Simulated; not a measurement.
**GeN2H4 (SMILES [NH2][Ge][NH2]) at RPA@PBE0/def2-SVPD**

Aim: the vertical ionisation energy of GeN2H4 at RPA@PBE0/def2-SVPD, from 2 runs. 

Program for the calculation: unnamed code.

43 further runs of the same task are left out: 43 set aside as unsound or not needed. Runs told in other sessions of the task aren't counted.

### Step 1. The molecule

GeN2H4: 7 atoms, total charge 0, spin state singlet. As SMILES, `[NH2][Ge][NH2]`. The coordinates come from a PBE0-D4/def2-TZVP relaxation. This is one conformer, not always the lowest.

Bond lengths: N1–Ge2 1.827 Å, Ge2–N3 1.827 Å, N1–H4 1.006 Å, N1–H5 1.008 Å, N3–H6 1.008 Å, N3–H7 1.006 Å. Angles: N1–Ge2–N3 97.3°, Ge2–N1–H4 120.9°, Ge2–N1–H5 126.9°, Ge2–N3–H6 126.9°, Ge2–N3–H7 120.9°, H4–N1–H5 112.3°, H6–N3–H7 112.3°.

### Step 2. A single-point energy at RPA@PBE0/def2-SVPD

The input, in.yaml:

```yaml
crystal:
  periodic: [false, false, false]
  atoms:
    - {symbol: N, position_ang: [-1.179700, 0.092100, -0.683900]}
    - {symbol: Ge, position_ang: [-0.069700, -1.237600, -0.102500]}
    - {symbol: "N", position_ang: [1.194700, -0.165000, 0.665000]}
    - {symbol: H, position_ang: [-2.029900, -0.124000, -1.176400]}
    - {symbol: H, position_ang: [-1.047800, 1.084700, -0.566600]}
    - {symbol: H, position_ang: [1.191600, 0.842500, 0.702200]}
    - {symbol: H, position_ang: [2.002000, -0.560700, 1.116500]}
basis:
  gaussian: {orbitals: def2-SVPD}
hamiltonian: {xc: pbe0}
correlation: {method: rpa, frozen_orbitals: {Ge: 9, H: 0, "N": 1}}
accuracy: high
```

Command:

```sh
dft run in.yaml --threads 1 --pin off --max-ram 3480MiB --events-out events.jsonl --progress --plain --runs-dir runs
```

Output:

```text
Warning: RAYON_NUM_THREADS=1 ignored (pool sized by the plan → 1); use --threads N
Functional definition: PBE0
  name "PBE0"
  parameter a = 0.25
  parameter kappa = 0.804
  parameter beta = 0.06672455060314922
  exchange = (1 - a)*pbe_x(kappa = kappa, mu = beta*pi^2/3) + a*exact_x
  correlation = pbe_c(beta = beta)
2230 factors; integrals over basis functions are off by at most 4.5e-9 eV
mean field evaluation 1: about -59534.0601 eV, gradient 7.2e1 eV
mean field evaluation 2: about -59534.1554 eV, gradient 7.2e1 eV
mean field evaluation 4: about -59544.3730 eV, gradient 8.5e0 eV
mean field evaluation 8: about -59544.6074 eV, gradient 8.5e-1 eV
mean field evaluation 16: about -59544.6083 eV, gradient 7.8e-5 eV
mean field -59544.60829423 eV, -2188.2239940279 hartree, gradient 2.1e-8 eV, S^2 0.000000; 0 other end points of the search recorded, 0 dependent functions left out
11 core orbitals not correlated: weight in the atoms' cores, before any rotation towards them, 1.000 or more for the frozen orbitals, at most 0.000 for the correlated occupied ones
reference -59491.32381644 eV, -2186.2658255864 hartree; 14, 14 occupied and 85, 85 virtual orbitals, 2230 factors
Total energy: -59513.49873813 eV, -2187.0807389278 hartree
```

It took 14 s on 1 thread of Intel Xeon Platinum 8488C (Sapphire Rapids), shared host; peak memory 0.46 GiB.

### Step 3. The doublet cation at the same level

The input, run.yaml:

```yaml
crystal:
  periodic: [false, false, false]
  atoms:
    - {symbol: "N", position_ang: [-1.179700, 0.092100, -0.683900]}
    - {symbol: Ge, position_ang: [-0.069700, -1.237600, -0.102500]}
    - {symbol: N, position_ang: [1.194700, -0.165000, 0.665000]}
    - {symbol: H, position_ang: [-2.029900, -0.124000, -1.176400]}
    - {symbol: H, position_ang: [-1.047800, 1.084700, -0.566600]}
    - {symbol: H, position_ang: [1.191600, 0.842500, 0.702200]}
    - {symbol: H, position_ang: [2.002000, -0.560700, 1.116500]}
basis:
  gaussian: {orbitals: def2-SVPD}
magnetization: {spin_polarized: true, initial_magnetization: 1}
correlation: {method: rpa, frozen_orbitals: {Ge: 9, H: 0, "N": 1}}
hamiltonian: {xc: {name: PBE0}}
accuracy: high
total_charge: 1
```

Command:

```sh
dft run run.yaml --threads 1 --pin off --max-ram 3480MiB --events-out events.jsonl --progress --plain --runs-dir runs
```

Output:

```text
Warning: RAYON_NUM_THREADS=1 ignored (pool sized by the plan → 1); use --threads N
[... 7 set-up lines as earlier in the session ...]
2230 factors; integrals over basis functions are off by at most 4.5e-9 eV
mean field evaluation 1: about -59512.5376 eV, gradient 7.3e1 eV
mean field evaluation 2: about -59512.6555 eV, gradient 7.3e1 eV
mean field evaluation 4: about -59533.7764 eV, gradient 1.6e1 eV
mean field evaluation 8: about -59535.4252 eV, gradient 3.1e-1 eV
mean field evaluation 16: about -59535.4503 eV, gradient 1.2e-2 eV
mean field evaluation 32: about -59535.5257 eV, gradient 3.9e-6 eV
mean field evaluation 64: about -59534.5758 eV, gradient 5.8e0 eV
mean field evaluation 96: about -59520.1810 eV, gradient 7.5e0 eV
mean field -59535.52566408 eV, -2187.8902135264 hartree, gradient 5.1e-8 eV, S^2 0.776470; 4 other end points of the search recorded, 0 dependent functions left out
11 core orbitals not correlated: weight in the atoms' cores, before any rotation towards them, 1.000 or more for the frozen orbitals, at most 0.000 for the correlated occupied ones
reference -59482.56725037 eV, -2185.9440277188 hartree; 14, 13 occupied and 85, 86 virtual orbitals, 2230 factors
Total energy: -59504.38274769 eV, -2186.7457324584 hartree
```

Wall time 50 s (1 thread of Intel Xeon Platinum 8488C (Sapphire Rapids), shared host); peak memory 0.71 GiB.

### Step 4. Summary of results

Level: RPA@PBE0/def2-SVPD, 11 core orbitals frozen.

```
                                          quantity           value
                      singlet GeN2H4: total energy  -2187.08074 Eh
  singlet GeN2H4: RPA correlation energy (valence)      -814.9 mEh
                      doublet cation: total energy  -2186.74573 Eh
  doublet cation: RPA correlation energy (valence)      -801.7 mEh
 doublet cation: ⟨S²⟩ of the reference determinant           0.776
vertical ionisation energy (to the doublet cation)        9.116 eV
```

**Reading.** The vertical ionisation energy comes to 9.12 eV (210 kcal/mol).
